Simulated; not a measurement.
# SbS3: what a guessed cell relaxes into, part 2 of 3

Where does this trial cell of SbS3 go when cell and atoms are let free?

DFT PBE, scalar-relativistic, plane waves, PAW. Earlier steps stand in the parts before.

**4. Coarse relaxation, continued**

The end of the coarse run is made exact in the group found at a tolerance of 0.06 Å and reduced to its primitive cell.

input.yaml

```yaml
crystal:
  lattice:
    - [5.4479725633, 0.0, 0.0]
    - [-2.7239862816, 4.7180826389, 0.0]
    - [0.0, 0.0, 5.6349805162]
  atoms:
    - { symbol: Sb, position: [0.0, 0.0, 0.5] }
    - { symbol: S, position: [0.5, 0.0, 0.5] }
    - { symbol: S, position: [0.0, 0.5, 0.5] }
    - { symbol: S, position: [0.5, 0.5, 0.5] }
basis:
  ecutwfc: 420
kpoints:
  mp_grid: { grid: [6, 6, 4] }
hamiltonian:
  xc: pbe
scf:
  occupations: { method: gaussian, width: 0.1 }
  lower_state_search: "off"
output:
  forces: true
  stress: true
  eigenvalues: true
relax:
  adjacent_minimum: "off"
  f_tol: 0.04
  max_steps: 70
  cell: { stress_tol: 0.4 }
```

Run with:

```
> dft run input.yaml --threads 1 --pin off --max-ram 2560MiB --backend cpu --events-out ev --progress --plain --runs-dir out
```

Standard output, cut to the lines that bear on the results:

```text
[...]
relax step   2: F+E_penalty+E_count = -9187.93416908 eV  Δ(F+E_penalty+E_count) = -1.824e-9 eV  max|allowed force component| = 7.428e-30 eV/Å  Δτ_max = 0.0000 Å  P = -0.058 GPa  Ω = 144.841 Å³  stress off target by 7.43e-2 GPa  SCF on the basis re-selected at this cell (its energy is not [...]
SCF converged after 3 iterations
Free energy (F): -9187.934169 eV
[...]
E sigma→0 (E₀):  -9187.929524 eV
[...]
  cell:  # Å, volume = 144.8415 Å³
    - [5.447972563277815, -2.886736379377625e-11, 0.0]
    - [-2.7239862816139073, 4.718082638933646, 0.0]
    - [0.0, 0.0, 5.6349805162]
  atoms:
    - { symbol: Sb, position: [0.0, 0.0, 0.5] }
    - { symbol: S, position: [0.49999999999999994, 4.0389678347315804e-28, 0.5] }
    - { symbol: S, position: [0.0, 0.49999999999999994, 0.5] }
    - { symbol: S, position: [0.49999999999999994, 0.4999999999999999, 0.5] }
```

It took 15 s on 1 thread of Intel Xeon at 2.50GHz (Skylake/Cascade Lake), shared host; peak memory 0.42 GiB.

**5. Full relaxation**

The end of the coarse run is made exact in the group found at a tolerance of 0.06 Å and reduced to its primitive cell.

input.yaml, as its differences from that of step 4:

```diff
@@ -13,3 +13,3 @@
 kpoints:
-  mp_grid: { grid: [6, 6, 4] }
+  mp_grid: { grid: [12, 12, 8] }
 hamiltonian:
@@ -18,3 +18,2 @@
   occupations: { method: gaussian, width: 0.1 }
-  lower_state_search: "off"
 output:
@@ -25,4 +24,4 @@
   adjacent_minimum: "off"
-  f_tol: 0.04
-  max_steps: 70
-  cell: { stress_tol: 0.4 }
+  f_tol: 0.01
+  max_steps: 80
+  cell: { stress_tol: 0.05 }
```

Run with:

```
> dft run input.yaml --threads 1 --pin off --max-ram 2560MiB --backend cpu --events-out ev --progress --plain --runs-dir out
```

Standard output:

```text
Warning: RAYON_NUM_THREADS=1 ignored (pool sized by the plan → 1); use --threads N
[... 9 set-up lines as earlier in the session ...]
Crystal: 4 atoms, lattice volume = 144.841 Å³
Basis set: ecut = 420 eV, 2797 PW (Γ), exchange–correlation on 80×80×80 points (8 copies of the dense FFT grid, shifted against one another)
Bands: 21, of which v1, the nominal top of the filled ones, is band 17 counted from 1 (16 counted from 0)
[... 1 set-up line as earlier in the session ...]
Space group: P6/mmm (ITA 191), of the structure as read, at distance tolerance 5.3e-5 Å
k-points: 95 of 1152
[... 8 set-up lines as earlier in the session ...]
SCF iter   1: F=—  HF=-9187.908858 eV  |F-HF|=—  |Δ(HF+E_count)|=         —  Δρ=3.01e-3  dr2=4.46e-2  ethr=1.77e-3  ⟨swp⟩=7.4  Hψ=10519  notcnv=0
preconditioner: auto → LDOS  [metal: Δε(μ)=0.019 eV  Ē_g=8.030 eV  σ=0.100 eV  W_gap=0.11  n_scr=20 (ndim 8)  ℏωp=14.8 eV  f_vac=0.319  D(μ)=3.35/eV (n_scr^D=20)  β→1.0]
SCF iter   2: F=—  HF=-9187.907063 eV  |F-HF|=—  |Δ(HF+E_count)|=   1.80e-3  Δρ=1.52e-3  dr2=3.74e-3  ethr=1.35e-4  ⟨swp⟩=2.1  Hψ=3752  notcnv=0  defer=16
SCF iter   3: F=—  HF=-9187.907041 eV  |F-HF|=—  |Δ(HF+E_count)|=   2.15e-5  Δρ=6.58e-4  dr2=1.48e-3  ethr=1.13e-5  ⟨swp⟩=2.4  Hψ=3317  notcnv=0  defer=16
SCF iter   4: F=—  HF=-9187.906784 eV  |F-HF|=—  |Δ(HF+E_count)|=   2.57e-4  Δρ=8.73e-5  dr2=7.27e-6  ethr=4.48e-6  ⟨swp⟩=2.6  Hψ=3046  notcnv=0  defer=16
SCF iter   5: F=—  HF=-9187.906861 eV  |F-HF|=—  |Δ(HF+E_count)|=   7.72e-5  Δρ=3.42e-5  dr2=2.05e-6  ethr=2.20e-8  ⟨swp⟩=2.0  Hψ=3592  notcnv=0  defer=16
SCF iter   6: F=-9187.906861 eV  HF=-9187.906861 eV  |F-HF|=8.95e-9  |Δ(HF+E_count)|=   1.86e-7  Δρ=7.24e-6  dr2=8.30e-8  ethr=3.03e-10  ⟨swp⟩=5.8  Hψ=11044  notcnv=0
SCF 1 converged in 6 iterations: F = -9187.906861 eV  dr2 = 8.30e-8
relax step   1: F+E_penalty+E_count = -9187.90686078 eV  Δ(F+E_penalty+E_count) = +0.000e0 eV  max|allowed force component| = 1.223e-29 eV/Å  Δτ_max = 0.0000 Å  P = +0.045 GPa  Ω = 144.841 Å³  (6 SCF iters, dr2 threshold 1.00e-7 eV, accepted)
Crystal: 4 atoms, lattice volume = 144.754 Å³
[... 2 set-up lines as earlier in the session ...]
iter 1 solved again at ethr=5.71e-8 eV; its pass at ethr=3.10e-3 eV (dr2=1.88e-5 eV) is discarded
SCF iter   1: F=—  HF=-9187.906992 eV  |F-HF|=—  |Δ(HF+E_count)|=         —  Δρ=9.97e-5  dr2=2.08e-5  ethr=5.71e-8  ⟨swp⟩=3.0  Hψ=12599  notcnv=0
preconditioner: auto → LDOS  [metal: Δε(μ)=0.017 eV  Ē_g=8.000 eV  σ=0.100 eV  W_gap=0.10  n_scr=20 (ndim 8)  ℏωp=14.8 eV  f_vac=0.315  D(μ)=3.33/eV (n_scr^D=20)  β→1.0]
SCF iter   2: F=—  HF=-9187.907048 eV  |F-HF|=—  |Δ(HF+E_count)|=   5.56e-5  Δρ=4.25e-5  dr2=2.32e-6  ethr=5.71e-8  ⟨swp⟩=2.0  Hψ=3090  notcnv=0
SCF iter   3: F=—  HF=-9187.907048 eV  |F-HF|=—  |Δ(HF+E_count)|=   1.56e-7  Δρ=9.71e-6  dr2=3.49e-7  ethr=7.04e-9  ⟨swp⟩=2.9  Hψ=3236  notcnv=0
SCF iter   4: F=—  HF=-9187.907048 eV  |F-HF|=—  |Δ(HF+E_count)|=   1.02e-8  Δρ=3.98e-6  dr2=3.22e-8  ethr=1.06e-9  ⟨swp⟩=2.3  Hψ=2976  notcnv=0
SCF iter   5: F=-9187.907048 eV  HF=-9187.907048 eV  |F-HF|=2.47e-9  |Δ(HF+E_count)|=  5.46e-10  Δρ=9.62e-7  dr2=3.16e-9  ethr=7.82e-11  ⟨swp⟩=4.9  Hψ=7191  notcnv=0
SCF 2 converged in 5 iterations: F = -9187.907048 eV  dr2 = 3.16e-9
relax step   2: F+E_penalty+E_count = -9187.90704797 eV  Δ(F+E_penalty+E_count) = -1.872e-4 eV  max|allowed force component| = 3.944e-30 eV/Å  Δτ_max = 0.0000 Å  P = -0.045 GPa  Ω = 144.754 Å³  energy of the carried Pulay correction = +1.130e-6 eV  (5 SCF iters, dr2 threshold 2.58e-8 eV, accepted)
Crystal: 4 atoms, lattice volume = 144.149 Å³
iter 1 solved again at ethr=1.76e-7 eV; its pass at ethr=3.10e-3 eV (dr2=5.81e-5 eV) is discarded
SCF iter   1: F=—  HF=-9187.907295 eV  |F-HF|=—  |Δ(HF+E_count)|=         —  Δρ=1.54e-4  dr2=3.82e-5  ethr=1.76e-7  ⟨swp⟩=3.1  Hψ=13111  notcnv=0
preconditioner: auto → LDOS  [metal: Δε(μ)=0.015 eV  Ē_g=7.995 eV  σ=0.100 eV  W_gap=0.08  n_scr=20 (ndim 8)  ℏωp=14.8 eV  f_vac=0.313  D(μ)=3.31/eV (n_scr^D=20)  β→1.0]
SCF iter   2: F=—  HF=-9187.907348 eV  |F-HF|=—  |Δ(HF+E_count)|=   5.26e-5  Δρ=5.95e-5  dr2=7.05e-6  ethr=1.16e-7  ⟨swp⟩=2.0  Hψ=3087  notcnv=0
SCF iter   3: F=—  HF=-9187.907349 eV  |F-HF|=—  |Δ(HF+E_count)|=   1.41e-6  Δρ=1.30e-5  dr2=7.59e-7  ethr=2.14e-8  ⟨swp⟩=2.0  Hψ=3087  notcnv=0
SCF iter   4: F=—  HF=-9187.907350 eV  |F-HF|=—  |Δ(HF+E_count)|=   5.64e-8  Δρ=4.11e-6  dr2=3.73e-8  ethr=2.30e-9  ⟨swp⟩=2.1  Hψ=2596  notcnv=0
SCF iter   5: F=-9187.907350 eV  HF=-9187.907350 eV  |F-HF|=8.20e-10  |Δ(HF+E_count)|=  1.80e-10  Δρ=9.61e-7  dr2=2.18e-9  ethr=3.52e-11  ⟨swp⟩=5.5  Hψ=7932  notcnv=0
SCF 3 converged in 5 iterations: F = -9187.907350 eV  dr2 = 2.18e-9
relax step   3: F+E_penalty+E_count = -9187.90734955 eV  Δ(F+E_penalty+E_count) = -3.016e-4 eV  max|allowed force component| = 5.259e-30 eV/Å  Δτ_max = 0.0000 Å  P = -0.089 GPa  Ω = 144.149 Å³  energy of the carried Pulay correction = +3.580e-5 eV  (5 SCF iters, dr2 threshold 1.16e-8 eV, accepted)
[... from here on, the SCF cycles and remarks between the steps are left out ...]
relax step   4: F+E_penalty+E_count = -9187.91106105 eV  Δ(F+E_penalty+E_count) = -3.711e-3 eV  max|allowed force component| = 2.408e-30 eV/Å  Δτ_max = 0.0000 Å  P = -0.332 GPa  Ω = 137.541 Å³  energy of the carried Pulay correction = +4.407e-4 eV  (6 SCF iters, dr2 threshold 2.38e-8 eV, accepted)
relax step   5: F+E_penalty+E_count = -9187.91779248 eV  Δ(F+E_penalty+E_count) = -6.731e-3 eV  max|allowed force component| = 4.355e-30 eV/Å  Δτ_max = 0.0000 Å  P = -0.497 GPa  Ω = 130.488 Å³  energy of the carried Pulay correction = +9.087e-4 eV  (5 SCF iters, dr2 threshold 4.00e-7 eV, accepted)
relax step   6: F+E_penalty+E_count = -9187.92148699 eV  Δ(F+E_penalty+E_count) = -3.695e-3 eV  max|allowed force component| = 3.287e-30 eV/Å  Δτ_max = 0.0000 Å  P = -0.301 GPa  Ω = 128.418 Å³  energy of the carried Pulay correction = +1.061e-3 eV  (4 SCF iters, dr2 threshold 4.00e-7 eV, accepted)
relax step   7: F+E_penalty+E_count = -9187.93574922 eV  Δ(F+E_penalty+E_count) = -1.426e-2 eV  max|allowed force component| = 7.231e-31 eV/Å  Δτ_max = 0.0000 Å  P = -0.094 GPa  Ω = 120.646 Å³  energy of the carried Pulay correction = +1.639e-3 eV  (6 SCF iters, dr2 threshold 2.87e-7 eV, accepted)
relax step   8: F+E_penalty+E_count = -9187.95449595 eV  Δ(F+E_penalty+E_count) = -1.875e-2 eV  max|allowed force component| = 1.841e-30 eV/Å  Δτ_max = 0.0000 Å  P = -0.100 GPa  Ω = 113.460 Å³  energy of the carried Pulay correction = +2.205e-3 eV  (6 SCF iters, dr2 threshold 3.36e-7 eV, accepted)
relax step   9: F+E_penalty+E_count = -9187.96822814 eV  Δ(F+E_penalty+E_count) = -1.373e-2 eV  max|allowed force component| = 4.700e-30 eV/Å  Δτ_max = 0.0000 Å  P = -0.001 GPa  Ω = 106.310 Å³  energy of the carried Pulay correction = +2.808e-3 eV  (5 SCF iters, dr2 threshold 4.00e-7 eV, accepted)
relax step  10: F+E_penalty+E_count = -9187.97372289 eV  Δ(F+E_penalty+E_count) = -5.495e-3 eV  max|allowed force component| = 5.391e-30 eV/Å  Δτ_max = 0.0000 Å  P = -0.188 GPa  Ω = 102.875 Å³  energy of the carried Pulay correction = +3.107e-3 eV  (6 SCF iters, dr2 threshold 5.25e-8 eV, accepted)
relax step  11: F+E_penalty+E_count = -9188.03277958 eV  Δ(F+E_penalty+E_count) = -5.906e-2 eV  max|allowed force component| = 1.956e-30 eV/Å  Δτ_max = 0.0000 Å  P = -0.029 GPa  Ω = 95.690 Å³  energy of the carried Pulay correction = +3.779e-3 eV  (6 SCF iters, dr2 threshold 4.00e-7 eV, accepted)
relax step  12: F+E_penalty+E_count = -9188.13629475 eV  Δ(F+E_penalty+E_count) = -1.035e-1 eV  max|allowed force component| = 4.503e-30 eV/Å  Δτ_max = 0.0000 Å  P = +0.446 GPa  Ω = 89.158 Å³  energy of the carried Pulay correction = +4.421e-3 eV  (6 SCF iters, dr2 threshold 4.00e-7 eV, accepted)
relax step  13: F+E_penalty+E_count = -9188.15563188 eV  Δ(F+E_penalty+E_count) = -1.934e-2 eV  max|allowed force component| = 4.076e-30 eV/Å  Δτ_max = 0.0000 Å  P = +1.374 GPa  Ω = 83.535 Å³  energy of the carried Pulay correction = +4.993e-3 eV  (6 SCF iters, dr2 threshold 4.00e-7 eV, accepted)
relax step  14: F+E_penalty+E_count = -9188.05386603 eV  Δ(F+E_penalty+E_count) = +1.018e-1 eV  max|allowed force component| = 2.169e-30 eV/Å  Δτ_max = 0.0000 Å  P = -4.470 GPa  Ω = 92.018 Å³  energy of the carried Pulay correction = +4.002e-3 eV  (6 SCF iters, dr2 threshold 4.00e-7 eV, rejected (line search))
relax step  15: F+E_penalty+E_count = -9188.16444947 eV  Δ(F+E_penalty+E_count) = -8.818e-3 eV  max|allowed force component| = 4.906e-30 eV/Å  Δτ_max = 0.0000 Å  P = +0.173 GPa  Ω = 85.459 Å³  energy of the carried Pulay correction = +4.775e-3 eV  (9 SCF iters, accepted)
relax step  16: F+E_penalty+E_count = -9188.16540230 eV  Δ(F+E_penalty+E_count) = -9.528e-4 eV  max|allowed force component| = 6.245e-30 eV/Å  Δτ_max = 0.0000 Å  P = +0.005 GPa  Ω = 86.334 Å³  energy of the carried Pulay correction = +4.685e-3 eV  (6 SCF iters, dr2 threshold 3.26e-7 eV, accepted)
relax step  17: F+E_penalty+E_count = -9188.16544345 eV  Δ(F+E_penalty+E_count) = -4.115e-5 eV  max|allowed force component| = 2.104e-30 eV/Å  Δτ_max = 0.0000 Å  P = -0.000 GPa  Ω = 86.239 Å³  energy of the carried Pulay correction = +4.694e-3 eV  (6 SCF iters, dr2 threshold 6.89e-9 eV, accepted)
Basis set: ecut = 420 eV, 1697 PW (Γ), exchange–correlation on 80×80×48 points (8 copies of the dense FFT grid, shifted against one another)
Initial wavefunctions: pseudopotential atomic-orbital guess (no wavefunctions were taken with the density)
iter 1 solved again at ethr=1.37e-7 eV; its pass at ethr=3.10e-3 eV (dr2=4.53e-5 eV) is discarded
SCF iter   1: F=—  HF=-9188.164047 eV  |F-HF|=—  |Δ(HF+E_count)|=         —  Δρ=1.16e-4  dr2=1.04e-6  ethr=1.37e-7  ⟨swp⟩=3.3  Hψ=15843  notcnv=0
preconditioner: auto → Kerker (q_TF=auto, 2.325 Å⁻¹)  [metal: Δε(μ)=0.022 eV  Ē_g=8.161 eV  σ=0.100 eV  W_gap=0.12  n_scr=14 (ndim 8)  ℏωp=19.2 eV  f_vac=0.000  D(μ)=2.86/eV (n_scr^D=26)]
SCF iter   2: F=—  HF=-9188.164078 eV  |F-HF|=—  |Δ(HF+E_count)|=   3.09e-5  Δρ=6.17e-5  dr2=3.05e-7  ethr=3.16e-9  ⟨swp⟩=2.5  Hψ=3167  notcnv=0
SCF iter   3: F=—  HF=-9188.164081 eV  |F-HF|=—  |Δ(HF+E_count)|=   2.55e-6  Δρ=2.82e-6  dr2=3.54e-9  ethr=9.24e-10  ⟨swp⟩=2.0  Hψ=3348  notcnv=0
SCF iter   4: F=—  HF=-9188.164081 eV  |F-HF|=—  |Δ(HF+E_count)|=   3.13e-9  Δρ=1.03e-6  dr2=1.07e-9  ethr=1.07e-11  ⟨swp⟩=2.0  Hψ=3393  notcnv=0
SCF iter   5: F=—  HF=-9188.164081 eV  |F-HF|=—  |Δ(HF+E_count)|=  7.09e-11  Δρ=2.63e-7  dr2=1.12e-10  ethr=3.23e-12  ⟨swp⟩=1.2  Hψ=2023  notcnv=0
SCF iter   6: F=-9188.164081 eV  HF=-9188.164081 eV  |F-HF|=5.46e-12  |Δ(HF+E_count)|=  1.64e-11  Δρ=7.24e-8  dr2=5.21e-12  ethr=1.00e-12  ⟨swp⟩=4.5  Hψ=6645  notcnv=0
SCF 18 converged in 6 iterations: F = -9188.164081 eV  dr2 = 5.21e-12
relax step  18: F+E_penalty+E_count = -9188.16408086 eV  Δ(F+E_penalty+E_count) = +1.363e-3 eV  max|allowed force component| = 1.282e-30 eV/Å  Δτ_max = 0.0000 Å  P = -0.005 GPa  Ω = 86.239 Å³  stress off target by 1.49e-2 GPa  SCF on the basis re-selected at this cell (its energy is not comparable with the rows above)  (6 SCF iters)
basis re-selected at this cell: Δ(F+E_penalty+E_count) = +1.363e-3 eV, ΔP = -0.005 GPa vs the last step (what re-selecting the basis moved, of the pressure what is left beyond the Pulay correction that the steps carried, after the strain that the cell walked since its last selection, with what the two solves' SCF thresholds leave and, on support functions, any second-order correction that the steps lacked; it is no measure of the basis error at this ecutwfc). The dense FFT grid was sized anew with the basis: this SCF ran on 40×40×24 points, the steps before it on 40×40×40, so part of this shift can come from that change (see relax.cell in the input reference). This SCF's stress stands 1.49e-2 GPa from its target on what of the cell is left free (relax.cell.stress_tol is 5.00e-2 GPa) and its largest allowed force component is 1.28e-30 eV/Å (relax.f_tol is 1.00e-2 eV/Å): within both
SCF converged after 6 iterations
Free energy (F): -9188.164081 eV
Harris-Foulkes:  -9188.164081 eV  (|F-HF|=5.46e-12)
Internal energy: -9188.149773 eV  (E = F + TS)
E sigma→0 (E₀):  -9188.156927 eV
Entropy (-TS):   -0.014308 eV (-3.577 meV/atom)
Fermi energy:    7.664018 eV
--- Per-component energies (eV) ---
  E_band       = -179.535769
  E_kinetic    = 518.623899
  E_local      = -2067.062321  (includes V_loc(G=0)·N_el)
  E_nonlocal   = 449.119408
  E_hartree    = 890.150151
  E_xc         = -426.106789
  E_vxc        = -353.709329  (∫ρ·V_xc dr)
  E_paw        = -6374.556810  (= ΣΔE_a)
  E_vpaw       = -506.807606  (= ΣTr[D̂ρ^β])
  E_aug_tail   = 0.000003  (compensation charges beyond the density's cutoff)
  E_ewald      = -2178.317315
  E_smearing   = -0.014308  (= −TS)
  E_closure    = 0.000000  (closes the sum)
  Σ components = -9188.164081   (vs F -9188.164081, Δ=0.00e0)
--- Forces (eV/Å), atoms counted from 1 ---
  atom   1  Sb     0.00000000     0.00000000     0.00000000
  atom   2  S      0.00000000     0.00000000     0.00000000
  atom   3  S      0.00000000     0.00000000     0.00000000
  atom   4  S      0.00000000     0.00000000     0.00000000
  max |Σ_I F_I| component: 5.13e-30 eV/Å
--- Stress (GPa, compression-positive) ---
       -0.000711       0.000000       0.000000
        0.000000      -0.000711       0.000000
        0.000000       0.000000      -0.014854
  P = ⅓ Tr σ = -0.0054 GPa (-0.054 kbar)
--- Band table (eV; the first three rows and the last of 95) ---
  k-point 0: bands = ["-21.9515", "-21.9515", "-21.9027", "-21.8586", "-21.8586", "-7.4872", "-3.9565", "-3.9565", "-1.0490", "1.0213", "1.0213", "1.3467", "6.2147", "7.9564", "8.3812", "8.3812", "9.3689", "9.3689", "12.3243", "12.9103", "13.1711"]
  k-point 1: bands = ["-21.9511", "-21.9511", "-21.8893", "-21.8624", "-21.8624", "-7.3881", "-3.8767", "-3.8767", "-0.8837", "1.1211", "1.1211", "1.4276", "5.3550", "7.8357", "7.8357", "8.0050", "9.4223", "9.4223", "10.7468", "13.1766", "13.1766"]
  k-point 2: bands = ["-21.9502", "-21.9502", "-21.8718", "-21.8718", "-21.8569", "-7.1300", "-3.6718", "-3.6718", "-0.4134", "1.3788", "1.3788", "1.6348", "3.7852", "6.7275", "6.7275", "8.1265", "8.5317", "9.5561", "9.5561", "12.8409", "12.8409"]
  k-point 94: bands = ["-21.9483", "-21.9483", "-21.8850", "-21.8850", "-21.8103", "-5.2843", "-5.2843", "-4.1798", "-0.4973", "3.5432", "3.7473", "3.7473", "3.7639", "3.7639", "6.2886", "6.4441", "6.4441", "7.3737", "8.2555", "10.3630", "10.3630"]
--- Relaxed structure (17 steps of the walk, 16 accepted, 1 SCFs on fresh bases) ---
  F+E_penalty+E_count = -9188.16408086 eV   max|allowed force component| = 1.282e-30 eV/Å   (the final SCF, on the basis selected at the relaxed cell)
  cell:  # Å, volume = 86.2388 Å³
    - [5.518007207388928, -2.923845847152897e-11, -1.584182893404373e-32]
    - [-2.7590036036691425, 4.778734419879058, -2.0217246776722803e-32]
    - [-1.525765377032311e-32, -3.360644619953222e-32, 3.2704489740820093]
  atoms:
    - { symbol: Sb, position: [3.519885523519711e-35, 6.173853288202683e-36, 0.5] }
    - { symbol: S, position: [0.5, 3.516249622485445e-33, 0.5] }
    - { symbol: S, position: [2.775557561562892e-17, 0.49999999999999994, 0.5] }
    - { symbol: S, position: [0.5, 0.49999999999999994, 0.5] }
```

It took 9.1 min on 1 thread of Intel Xeon at 2.50GHz (Skylake/Cascade Lake), shared host; peak memory 0.57 GiB.

Step by step:

| step | E - E(step 1) (eV/cell) | largest force component (eV/Å) | pressure (GPa) | volume (Å³) |
| --- | --- | --- | --- | --- |
| 1 | 0.0000 | 0.0000 | 0.05 | 144.84 |
| 2 | -0.0002 | 0.0000 | -0.05 | 144.75 |
| 3 | -0.0005 | 0.0000 | -0.09 | 144.15 |
| 4 | -0.0042 | 0.0000 | -0.33 | 137.54 |
| 5 | -0.0109 | 0.0000 | -0.50 | 130.49 |
| 6 | -0.0146 | 0.0000 | -0.30 | 128.42 |
| 7 | -0.0289 | 0.0000 | -0.09 | 120.65 |
| 8 | -0.0476 | 0.0000 | -0.10 | 113.46 |
| 9 | -0.0614 | 0.0000 | 0.00 | 106.31 |
| 10 | -0.0669 | 0.0000 | -0.19 | 102.88 |
| 11 | -0.1259 | 0.0000 | -0.03 | 95.69 |
| 12 | -0.2294 | 0.0000 | 0.45 | 89.16 |
| 13 | -0.2488 | 0.0000 | 1.37 | 83.53 |
| 14 | -0.1470 | 0.0000 | -4.47 | 92.02 |
| 15 | -0.2576 | 0.0000 | 0.17 | 85.46 |
| 16 | -0.2585 | 0.0000 | 0.01 | 86.33 |
| 17 | -0.2586 | 0.0000 | 0.00 | 86.24 |
| 18 | -0.2572 | 0.0000 | -0.01 | 86.24 |

Step 1 is the start. Step 18 repeats the geometry before it on a plane-wave basis chosen anew for that cell, so its energy need not be comparable with the rows above. Step 14 was tried and not accepted.

|  | before | after | change |
| --- | --- | --- | --- |
| a (Å) | 5.448 | 5.518 | +1.3 % |
| b (Å) | 5.448 | 5.518 | +1.3 % |
| c (Å) | 5.635 | 3.270 | -42.0 % |
| volume (Å³/atom) | 36.21 | 21.56 | -40.5 % |
| shortest distance (Å) | 2.724 | 2.759 | +1.3 % |
| space group (0.01 Å) | P6/mmm | P6/mmm | same |

The run keeps the 24 symmetry operations of the start, so it could not have lowered the symmetry.

**6. Changed: mp_grid.grid [6, 6, 4]**

input.yaml

```yaml
crystal:
  lattice:
    - [5.5180072074, 0.0, 0.0]
    - [-2.7590036037, 4.7787344199, 0.0]
    - [0.0, 0.0, 3.2704489741]
  atoms:
    - { symbol: Sb, position: [0.0, 0.0, 0.5] }
    - { symbol: S, position: [0.5, 0.0, 0.5] }
    - { symbol: S, position: [0.0, 0.5, 0.5] }
    - { symbol: S, position: [0.5, 0.5, 0.5] }
basis:
  ecutwfc: 420
kpoints:
  mp_grid: { grid: [6, 6, 4] }
hamiltonian:
  xc: pbe
scf:
  occupations: { method: gaussian, width: 0.1 }
output:
  forces: true
  eigenvalues: true
  stress: true
```

Run with:

```
> dft run input.yaml --threads 1 --pin off --max-ram 2560MiB --backend cpu --events-out ev --progress --plain --runs-dir out
```

Standard output, cut to the lines that bear on the results:

```text
Warning: RAYON_NUM_THREADS=1 ignored (pool sized by the plan → 1); use --threads N
[...]
[... 4 set-up lines as earlier in the session ...]
[...]
Crystal: 4 atoms, lattice volume = 86.239 Å³
[...]
--- Stress (GPa, compression-positive) ---
       -0.466370       0.000000       0.000000
        0.000000      -0.466370       0.000000
        0.000000       0.000000      -0.398287
  P = ⅓ Tr σ = -0.4437 GPa (-4.437 kbar)
--- Band table (eV; the first three rows and the last of 21) ---
  k-point 0: bands = ["-22.0963", "-22.0780", "-22.0780", "-22.0345", "-22.0345", "-7.4438", "-3.8920", "-3.8920", "-1.1405", "1.0456", "1.0456", "1.4320", "6.2456", "8.0196", "8.4246", "8.4246", "9.4378", "9.4378", "12.1841", "12.8984", "13.1478"]
[...]
```

Run time: 4.2 s. Hardware: 1 thread of Intel Xeon at 2.50GHz (Skylake/Cascade Lake), shared host; peak memory 0.36 GiB.

| run | ending | energy change | pressure (GPa) | gap (eV) | force (eV/Å) | cycles | time |
| --- | --- | --- | --- | --- | --- | --- | --- |
| step 5 | converged | 0 | 0.0 | 0.00 | 0.00 | - | 9.1 min |
| variant | converged | -7.9 meV/atom | -0.4 | 0.00 | 0.00 | 7 | 4.2 s |

Changing the k-point mesh moves the energy by -7.9 meV/atom, and the pressure goes from 0.0 to -0.4 GPa. Sampling errors of the energy have no fixed sign. These settings are too coarse to quote as the system's properties.

[end of part 2 of 3]
